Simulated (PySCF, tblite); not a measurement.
# C₆H₁₂BF: geometry, infrared bands and NMR shifts

Aim: predict the infrared bands and NMR shifts of C₆H₁₂BF (`C=C(CBF)CCC`).

The runs use tblite 0.8.0 and PySCF 2.14.0, with density-fitted response routines of our own; the level of theory stands in each step. All values are computed, except where a source is named. Atoms count from 0, in the outputs and in this text.

**1. The starting structure**

20 atoms, charge 0, multiplicity 1; geometry from: force field or distance geometry start.

Bonds of the start (Å): C0–C1 1.36, C1–C2 1.51, C2–B3 1.58, B3–F4 1.45, C1–C5 1.51, C5–C6 1.53, C6–C7 1.52, C0–H8 1.08, C0–H9 1.10, C2–H10 1.12, C2–H11 1.11, B3–H12 1.18, C5–H13 1.11, C5–H14 1.12, C6–H15 1.10, C6–H16 1.11, C7–H17 1.11, C7–H18 1.12, C7–H19 1.11.

**2. Geometry optimisation with GFN2-xTB**

Job settings and geometry (Å):

```
{"job": {"kind": "relax", "xc": "GFN2-xTB", "basis": "xTB"}, "charge": 0, "multiplicity": 1}
C      1.184100    -1.580500     0.382500
C      0.828700    -0.371500    -0.120100
C      1.787000     0.356700    -1.025900
B      2.895400     1.131100    -0.200100
F      2.519900     2.150300     0.758900
C     -0.488600     0.254400     0.277400
C     -1.652900    -0.426600    -0.439400
C     -2.976800     0.226300    -0.061600
H      2.128800    -2.040800     0.123200
H      0.508500    -2.113200     1.061700
H      1.219700     1.106400    -1.635600
H      2.256300    -0.352100    -1.734000
H      4.031500     0.860000    -0.338500
H     -0.472500     1.334500     0.013400
H     -0.619200     0.194000     1.384300
H     -1.513400    -0.356800    -1.523900
H     -1.691000    -1.501600    -0.152200
H     -3.160500     0.138700     1.028200
H     -3.810900    -0.292100    -0.590400
H     -2.979400     1.293500    -0.357200
```

Launch:

```console
> OMP_NUM_THREADS=1 python probes_run.py task.json out
```

The driver reads the jobs from task.json and runs them one after another.

What it wrote:

```text
step      E/eV     max force
  0    -678.53555    3.398
  1    -678.81071    1.889
  2    -678.86155    2.348
  3    -678.91178    0.448
  4    -678.92756    0.308
  5    -678.93823    0.247
  6    -678.94089    0.197
  7    -678.94520    0.142
  8    -678.94705    0.132
  9    -678.94855    0.112
 10    -678.94960    0.095
 11    -678.95078    0.099
 12    -678.95175    0.104
 13    -678.95252    0.078
 14    -678.95316    0.058
 15    -678.95393    0.089
 16    -678.95488    0.102
 17    -678.95594    0.087
 18    -678.95698    0.087
 19    -678.95798    0.077
 20    -678.95891    0.076
 21    -678.95969    0.070
 22    -678.96031    0.068
 23    -678.96089    0.070
 24    -678.96165    0.074
 25    -678.96268    0.077
 26    -678.96392    0.070
 27    -678.96515    0.069
 28    -678.96627    0.075
 29    -678.96742    0.088
 30    -678.96864    0.088
 31    -678.96977    0.076
 32    -678.97069    0.060
 33    -678.97151    0.069
 34    -678.97247    0.078
 35    -678.97372    0.088
 36    -678.97515    0.091
 37    -678.97665    0.079
 38    -678.97823    0.094
 39    -678.97997    0.109
 40    -678.98176    0.105
 41    -678.98338    0.076
 42    -678.98493    0.101
 43    -678.98666    0.116
 44    -678.98861    0.120
 45    -678.99050    0.092
 46    -678.99200    0.106
 47    -678.99271    0.138
 48    -678.99470    0.101
 49    -678.99652    0.076
 50    -678.99861    0.056
 51    -679.00037    0.065
 52    -679.00167    0.074
 53    -679.00238    0.073
 54    -679.00301    0.103
 55    -679.00365    0.064
 56    -679.00487    0.052
 57    -679.00538    0.052
 58    -679.00627    0.071
 59    -679.00671    0.055
 60    -679.00708    0.041
 61    -679.00736    0.036
 62    -679.00766    0.035
 63    -679.00795    0.039
 64    -679.00824    0.039
 65    -679.00850    0.033
 66    -679.00870    0.033
 67    -679.00887    0.033
 68    -679.00906    0.033
 69    -679.00929    0.035
 70    -679.00952    0.033
 71    -679.00971    0.035
 72    -679.00985    0.030
 73    -679.00999    0.023
 74    -679.01012    0.025
 75    -679.01022    0.025
 76    -679.01031    0.024
 77    -679.01043    0.027
 78    -679.01060    0.027
 79    -679.01077    0.024
 80    -679.01092    0.025
 81    -679.01103    0.026
 82    -679.01117    0.030
 83    -679.01134    0.032
 84    -679.01152    0.030
 85    -679.01167    0.032
 86    -679.01180    0.026
 87    -679.01192    0.027
 88    -679.01201    0.020
 89    -679.01207    0.015
 90    -679.01210    0.017
 91    -679.01213    0.012
 92    -679.01216    0.013
 93    -679.01220    0.010
 94    -679.01222    0.011
 95    -679.01224    0.011
 96    -679.01226    0.012
 97    -679.01229    0.016
 98    -679.01232    0.016
 99    -679.01236    0.014
100    -679.01242    0.016
101    -679.01247    0.015
102    -679.01252    0.014
103    -679.01257    0.014
104    -679.01262    0.015
105    -679.01268    0.017
106    -679.01275    0.017
107    -679.01281    0.018
108    -679.01287    0.018
109    -679.01295    0.021
110    -679.01304    0.021
111    -679.01311    0.019
112    -679.01316    0.020
113    -679.01320    0.016
114    -679.01323    0.013
115    -679.01326    0.010
```

Hardware: 1 thread of Intel Xeon at 2.50GHz, shared host.

The steps of the relaxation: (not every step is listed)

```
step  energy from step 0 (eV)  largest force (eV/Å)
   0                   0.0000                3.3983
   1                  -0.2752                1.8886
   2                  -0.3260                2.3484
   3                  -0.3762                0.4479
   4                  -0.3920                0.3082
   5                  -0.4027                0.2473
   6                  -0.4053                0.1967
   7                  -0.4097                0.1422
   8                  -0.4115                0.1319
  18                  -0.4214                0.0874
  28                  -0.4307                0.0752
  38                  -0.4427                0.0939
  48                  -0.4592                0.1010
  58                  -0.4707                0.0708
  68                  -0.4735                0.0330
  78                  -0.4751                0.0266
  88                  -0.4765                0.0201
  98                  -0.4768                0.0163
 108                  -0.4773                0.0185
 110                  -0.4775                0.0214
 111                  -0.4776                0.0191
 112                  -0.4776                0.0205
 113                  -0.4777                0.0162
 114                  -0.4777                0.0126
 115                  -0.4777                0.0100
```

Distances of close pairs at the start and the end, largest changes first:

```
  bond  before (Å)  after (Å)  change (Å)
 B3–F4       1.449      1.317      -0.132
 C0–C1       1.357      1.324      -0.032
C2–H10       1.121      1.090      -0.030
C7–H18       1.115      1.088      -0.028
C5–H14       1.116      1.092      -0.024
C6–H16       1.113      1.092      -0.021
C7–H17       1.109      1.088      -0.021
C5–H13       1.112      1.092      -0.020
```

The final coordinates are the input of the step that follows.

**3. Vibrational analysis with GFN2-xTB**

Job settings and geometry (Å):

```
{"job": {"kind": "ir", "xc": "GFN2-xTB", "basis": "xTB"}, "charge": 0, "multiplicity": 1}
C      1.331840    -1.681604     0.495000
C      0.887393    -0.544351    -0.017920
C      1.653392     0.198905    -1.092611
B      2.540532     1.261879    -0.328464
F      1.992824     2.401665     0.039518
C     -0.400599     0.088154     0.427167
C     -1.555131    -0.272414    -0.515622
C     -2.858017     0.383894    -0.077806
H      2.248422    -2.138499     0.162744
H      0.788698    -2.204944     1.263653
H      0.938575     0.673666    -1.764817
H      2.253194    -0.507493    -1.663223
H      3.655302     1.093106    -0.000001
H     -0.287910     1.173725     0.453137
H     -0.651318    -0.252221     1.434113
H     -1.313072     0.047322    -1.531304
H     -1.675600    -1.357759    -0.530750
H     -3.128502     0.065473     0.926863
H     -3.667771     0.114857    -0.752430
H     -2.757401     1.467316    -0.076336
```

What it wrote:

```text
mode    cm-1     km/mol
  1      38.4      0.72
  2      53.7      0.87
  3      71.7      0.05
  4      84.8      0.73
  5     127.5      1.94
  6     192.2      0.54
  7     234.3      0.01
  8     303.9      1.74
  9     358.3      3.02
 10     404.7      1.15
 11     443.8      4.54
 12     564.5      9.06
 13     698.7      3.69
 14     730.6     83.10
 15     784.0      1.91
 16     827.7     17.11
 17     872.8     20.31
 18     882.6     32.27
 19     905.5      3.88
 20     942.4     11.15
 21     958.6     27.34
 22     981.8      4.54
 23    1052.6     40.29
 24    1069.5     12.83
 25    1093.9      1.86
 26    1115.9      5.08
 27    1119.8      3.58
 28    1206.3    120.89
 29    1228.2      0.70
 30    1259.6     56.58
 31    1277.7     36.34
 32    1285.9    164.67
 33    1291.8     97.88
 34    1353.7      6.50
 35    1415.7      2.21
 36    1416.5      0.94
 37    1466.7      3.95
 38    1487.1      0.87
 39    1497.0      0.26
 40    1503.6      2.81
 41    1506.8      1.63
 42    1713.4     27.30
 43    2611.9    136.86
 44    2966.9      4.34
 45    2980.3     58.18
 46    2982.8      5.45
 47    2990.2     46.04
 48    2997.8     27.39
 49    3019.5     32.46
 50    3029.3     53.82
 51    3031.5     57.10
 52    3036.7     32.14
 53    3102.9     19.64
 54    3126.8     50.76
```

Hardware: 1 thread of Intel Xeon at 2.50GHz, shared host.

The strongest bands and the atoms that carry them (share of the mass-weighted mode):

```
cm⁻¹  km/mol                                 atoms
 731    83.1                     H12 41 %, B3 37 %
1206   120.9           H11 30 %, C2 24 %, H10 23 %
1260    56.6           C1 28 %, H15 14 %, H14 12 %
1286   164.7  B3 34 %, H14 12 %, H13 11 %, F4 11 %
1292    97.9  C1 19 %, B3 18 %, H13 17 %, H15 11 %
2612   136.9                              H12 92 %
2980    58.2                    H14 62 %, H16 15 %
3032    57.1          H18 45 %, H19 26 %, H17 18 %
```

**4. Shielding tensors: PBE0/pcSseg-1**

Settings changed since step 3:

```diff
@@ -1,2 +1,2 @@
-{"job": {"kind": "ir", "xc": "GFN2-xTB", "basis": "xTB"}, "charge": 0, "multiplicity": 1}
+{"job": {"kind": "nmr", "xc": "PBE0", "basis": "pcSseg-1"}, "charge": 0, "multiplicity": 1}
 C      1.331840    -1.681604     0.495000
```

Method: GIAO PBE0/pcSseg-1 NMR shielding, non-relativistic, gas phase.

What it wrote:

```text
coarse grid: 16128 points
cycle   1  E = -359.9971072946  dE =  7.152e-01  |g| = 5.872e-01  |ddm| = 3.799e+00
cycle   2  E = -359.9681989839  dE =  2.891e-02  |g| = 7.503e-01  |ddm| = 9.915e-01
cycle   3  E = -360.0717642298  dE = -1.036e-01  |g| = 8.823e-02  |ddm| = 5.521e-01
cycle   4  E = -360.0730761652  dE = -1.312e-03  |g| = 2.831e-02  |ddm| = 7.887e-02
cycle   5  E = -360.0732372962  dE = -1.611e-04  |g| = 5.065e-03  |ddm| = 2.543e-02
cycle   6  E = -360.0732417234  dE = -4.427e-06  |g| = 2.865e-03  |ddm| = 7.137e-03
final grid: 154528 points
cycle   7  E = -360.1263326491  dE = -7.071e-05  |g| = 1.151e-02  |ddm| = 3.784e-02
cycle   8  E = -360.1262990115  dE =  3.364e-05  |g| = 1.618e-02  |ddm| = 2.513e-02
cycle   9  E = -360.1263663408  dE = -6.733e-05  |g| = 2.518e-03  |ddm| = 1.550e-02
cycle  10  E = -360.1263678842  dE = -1.543e-06  |g| = 2.572e-04  |ddm| = 2.078e-03
cycle  11  E = -360.1263678989  dE = -1.471e-08  |g| = 9.742e-05  |ddm| = 3.310e-04
cycle  12  E = -360.1263679011  dE = -2.212e-09  |g| = 3.074e-05  |ddm| = 1.132e-04
cycle  13  E = -360.1263679013  dE = -1.805e-10  |g| = 8.040e-06  |ddm| = 2.721e-05
converged SCF energy = -360.1263679013

GIAO shielding tensors (ppm)
atom      isotropic    diamagn.    paramagn.     s11        s22        s33       span
  0 C       66.834     253.512    -186.678    -38.858     94.124    145.235    184.092
  1 C       37.561     262.662    -225.101    -85.259     43.192    154.750    240.009
  2 C      152.013     252.439    -100.426    130.139    152.187    173.712     43.573
  3 B       50.254     188.650    -138.395     -0.703     64.480     86.986     87.689
  4 F      185.539     469.960    -284.421      0.708     75.504    480.405    479.697
  5 C      142.456     250.426    -107.970    124.936    136.040    166.390     41.454
  6 C      157.717     248.947     -91.229    139.932    162.450    170.770     30.838
  7 C      169.538     245.700     -76.162    158.794    162.337    187.483     28.689
  8 H       26.561      31.796      -5.235     23.593     25.103     30.986      7.393
  9 H       26.474      33.064      -6.590     23.155     25.056     31.211      8.056
 10 H       29.812      32.794      -2.981     26.357     30.135     32.945      6.588
 11 H       29.432      31.338      -1.906     26.140     27.888     34.268      8.128
 12 H       26.414      28.253      -1.839     24.524     25.342     29.376      4.852
 13 H       29.719      34.401      -4.682     25.282     30.389     33.487      8.205
 14 H       29.659      34.781      -5.121     25.698     29.903     33.377      7.678
 15 H       30.001      32.893      -2.892     25.213     31.009     33.781      8.568
 16 H       30.450      32.703      -2.253     25.668     30.470     35.213      9.545
 17 H       30.696      29.373       1.324     26.528     28.952     36.608     10.080
 18 H       30.387      27.502       2.884     25.876     27.474     37.809     11.933
 19 H       30.773      29.543       1.231     26.414     29.291     36.615     10.201
```

Run time: 89 s. Hardware: 1 thread of Intel Xeon at 2.50GHz, shared host; peak memory 0.86 GiB.

Shifts follow as δ = σ(reference) − σ, with reference shieldings (ppm) from runs at the same level and on the same kind of geometry: ¹H TMS 31.72, ¹³C TMS 186.9, ¹⁹F CFCl3 170.9, ¹¹B BF3·OEt2 100.1. The references are single molecules in the gas phase, so shifts against H2O, NH3, PH3, H3PO4 or CFCl3 are not on the usual liquid scales and can be off by tens of ppm. Atoms listed in one row are averaged.

```
        atoms                                 environment  σ (ppm)  δ (ppm)  δ scaled to CDCl3
           C1             fully substituted alkene carbon     37.6    149.4              143.9
           C0                        terminal =CH2 carbon     66.8    120.1              115.3
           C5                             allylic sp3 CH2    142.5     44.5               41.5
           C2                 allylic sp3 CH2 bonded to B    152.0     34.9               32.2
           C6                                     sp3 CH2    157.7     29.2               26.6
           C7                               methyl carbon    169.5     17.4               15.1
          H12          hydrogen on a boron bonded to C, F    26.41     5.30                  –
           H9          hydrogen on a terminal =CH2 carbon    26.47     5.24               5.05
           H8          hydrogen on a terminal =CH2 carbon    26.56     5.16               4.97
     H10, H11  hydrogen on an allylic sp3 CH2 bonded to B    29.62     2.09               2.08
     H13, H14              hydrogen on an allylic sp3 CH2    29.69     2.03               2.02
     H15, H16                      hydrogen on an sp3 CH2    30.23     1.49               1.51
H17, H18, H19                 hydrogen on a methyl carbon    30.62     1.10               1.14
           B3                     boron bonded to C, F, H     50.3     49.8                  –
           F4                        fluorine bonded to B    185.5    -14.6                  –
```

The scaled column applies a straight-line fit of computed shieldings to shifts measured in CDCl3, and one for carbons that bear F (root-mean-square error 0.16 ppm for H, 1.9 ppm for C).

The run also stored atomic charges by several schemes (e):

```
atoms  Mulliken    IAO  Hirshfeld  ESP fit
   C0     -0.05  -0.35      -0.12    -0.58
   C1     -0.48   0.05       0.02     0.20
   C2     -0.29  -0.44      -0.15    -0.67
   B3      0.54   0.43       0.24     0.63
   F4     -0.29  -0.30      -0.12    -0.28
   C5     -0.13  -0.26      -0.07    -0.24
   C6     -0.27  -0.24      -0.06     0.31
   C7     -0.26  -0.42      -0.12    -0.41
```

Mayer bond orders: C0–C1 1.96, C1–C2 1.01, C2–B3 0.95, B3–F4 1.13, C1–C5 1.04, C5–C6 1.01, C6–C7 1.07.

**5. Results**

```
                                                              quantity                                         value
                             strongest single infrared mode (GFN2-xTB)                         1286 cm⁻¹, 165 km/mol
                                          zero-point energy (GFN2-xTB)                                105.4 kcal/mol
                                ¹³C shifts against TMS (PBE0/pcSseg-1)      149.4, 120.1, 44.5, 34.9, 29.2, 17.4 ppm
¹H shifts against TMS (PBE0/pcSseg-1, means over atoms taken as alike)  5.30, 5.24, 5.16, 2.09, 2.03, 1.49, 1.10 ppm
                           ¹¹B shifts against BF3·OEt2 (PBE0/pcSseg-1)                                      49.8 ppm
                              ¹⁹F shifts against CFCl3 (PBE0/pcSseg-1)                                     -14.6 ppm
```

In words: Over 115 steps the energy fell by 0.478 eV; of the close pairs, B3–F4 changed most, 1.449 to 1.317 Å. No mode is imaginary among the 54: a minimum at this level. The strongest single mode, at 1286 cm⁻¹, has its largest shares on B3, H14, H13 and F4 (the list is cut at 4 atoms). GFN2-xTB is a fitted tight-binding method: band positions and strengths are rough. Its intensities can rank the bands wrongly. The most deshielded carbon is C1 (fully substituted alkene carbon), at 149.4 ppm: as expected for a trigonal carbon in a double bond. At PBE0/pcSseg-1: The largest span, 480 ppm, is at F4, where the paramagnetic term is -284 ppm.
